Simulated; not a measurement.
**Cl2GeH2S: energies of removing a hydrogen**

A script is to give energies of removing a hydrogen; the system is Cl2GeH2S.

Program: an electronic-structure code through its Python package. Level of theory: PBE/def2-SVPD. These are calculated values, not measurements.

### Step 1. Starting point

Bond lengths: S1–Ge2 2.178 Å, Ge2–Cl3 2.138 Å, Ge2–Cl4 2.102 Å, S1–H5 1.451 Å, Ge2–H6 1.556 Å. Angles: S1–Ge2–Cl3 107.9°, S1–Ge2–Cl4 110.6°, S1–Ge2–H6 109.5°, Cl3–Ge2–Cl4 107.9°, Cl3–Ge2–H6 110.1°, Cl4–Ge2–H6 110.8°, Ge2–S1–H5 92.6°.

cl2geh2s.xyz, read by the script:

```xyz
6

S     0.10360    1.30350   -1.19100
Ge    0.22560   -0.30330    0.27380
Cl    2.14620   -1.22400    0.08360
Cl   -1.23400   -1.76570   -0.11160
H    -1.25370    1.64110   -0.80560
H     0.05430    0.28450    1.70450
```

### Step 2. The script

Contents of bde_cl2geh2s.py:

```python
"""Cost of removing each kind of hydrogen from Cl2GeH2S, fragments frozen."""

import dft


def energy_of(molecule, charge=0, unpaired=0):
    calc = (
        molecule.calculation()
        .basis(gaussian="def2-SVPD")
        .functional("pbe")
    )
    if charge:
        calc = calc.charge(charge)
    if unpaired:
        calc = calc.spin("collinear", total=unpaired)
    return calc.run(threads=1).report["free_energy_ev"]

def without(molecule, index):
    rest = dft.Crystal.molecule()
    for i, site in enumerate(molecule.cartesian_sites):
        if i != index:
            rest = rest.atom(site.symbol, site.position_ang)
    return rest

system = dft.Crystal.molecule_from_extxyz("cl2geh2s.xyz")

whole = energy_of(system, 0)
hydrogen = energy_of(dft.Crystal.molecule().atom("H", (0, 0, 0)), 0, 1)
print(f"E(molecule) = {whole:.5f} eV, E(H) = {hydrogen:.5f} eV")
for index in [4, 5]:
    radical = energy_of(without(system, index), 0, 1)
    print(f"H{index}: homolysis {96.485332 * (radical + hydrogen - whole):.1f} kJ/mol")
```

### Step 3. The calls as engine input

The engine receives this input (first run):

```yaml
crystal:
  periodic: [false, false, false]
  atoms:
    - { symbol: S, position_ang: [0.1036, 1.3035, -1.191] }
    - { symbol: Ge, position_ang: [0.2256, -0.3033, 0.2738] }
    - { symbol: Cl, position_ang: [2.1462, -1.224, 0.0836] }
    - { symbol: Cl, position_ang: [-1.234, -1.7657, -0.1116] }
    - { symbol: H, position_ang: [-1.2537, 1.6411, -0.8056] }
    - { symbol: H, position_ang: [0.0543, 0.2845, 1.7045] }
basis:
  gaussian:
    orbitals: def2-SVPD
hamiltonian:
  xc: pbe
```

### Step 4. Running it

Launch:

```sh
> python bde_cl2geh2s.py
```

Standard output:

```text
E(molecule) = -92393.02377 eV, E(H) = -13.56840 eV
H4: homolysis 375.2 kJ/mol
H5: homolysis 320.0 kJ/mol
```

Wall time 63 s (1 thread of AMD EPYC 7R43 (Zen 3), shared host); peak memory 0.42 GiB.

### Step 5. Inputs of later runs

The engine's inputs for the other runs:

Run 2, against run 1:

```diff
@@ -4,6 +4 @@
-    - { symbol: S, position_ang: [0.1036, 1.3035, -1.191] }
-    - { symbol: Ge, position_ang: [0.2256, -0.3033, 0.2738] }
-    - { symbol: Cl, position_ang: [2.1462, -1.224, 0.0836] }
-    - { symbol: Cl, position_ang: [-1.234, -1.7657, -0.1116] }
-    - { symbol: H, position_ang: [-1.2537, 1.6411, -0.8056] }
-    - { symbol: H, position_ang: [0.0543, 0.2845, 1.7045] }
+    - { symbol: H, position_ang: [0.0, 0.0, 0.0] }
@@ -14,0 +10,3 @@
+magnetization:
+  spin_polarized: true
+  initial_magnetization: 1.0
```

Run 3, against run 1:

```diff
@@ -8 +7,0 @@
-    - { symbol: H, position_ang: [-1.2537, 1.6411, -0.8056] }
@@ -14,0 +14,3 @@
+magnetization:
+  spin_polarized: true
+  initial_magnetization: 1.0
```

Run 4, against run 1:

```diff
@@ -9 +8,0 @@
-    - { symbol: H, position_ang: [0.0543, 0.2845, 1.7045] }
@@ -14,0 +14,3 @@
+magnetization:
+  spin_polarized: true
+  initial_magnetization: 1.0
```

### Step 6. What the script built

Run 4 starts from these 5 atoms:

```xyz
5

S     0.104    1.304   -1.191
Ge    0.226   -0.303    0.274
Cl    2.146   -1.224    0.084
Cl   -1.234   -1.766   -0.112
H    -1.254    1.641   -0.806
```

### Step 7. The engine's runs

The 4 runs, in the order started:

| run | system | unpaired or total moment | energy (eV) | <S²> | SCF cycles | CPU time (s) |
| --- | --- | --- | --- | --- | --- | --- |
| 1 | Cl2GeH2S | not set | -92393.0238 | 0.00 | 17 | 5.8 |
| 2 | H | 1 | -13.5684 | 0.75 | 6 | 0.07 |
| 3 | Cl2GeHS | 1 | -92375.5670 | 0.75 | 92 | 48 |
| 4 | Cl2GeHS | 1 | -92376.1392 | 0.75 | 18 | 7.9 |

Totals carry meaning only in balanced differences at one level of theory.

### Step 8. What came out

```
                                              quantity                              value
weakest bond to hydrogen among those tried (homolysis)  H5 (counted from 0), 320.0 kJ/mol
                                         runs compared                                  4
```

The fragments aren't relaxed and zero-point energy is left out, so these aren't bond dissociation enthalpies. All 4 runs converged, in 6 to 92 cycles. The geometry is a force-field or estimated start, not a minimum of this method, and the basis set is short of its limit. All parts are taken at fixed geometry, without zero-point energy.
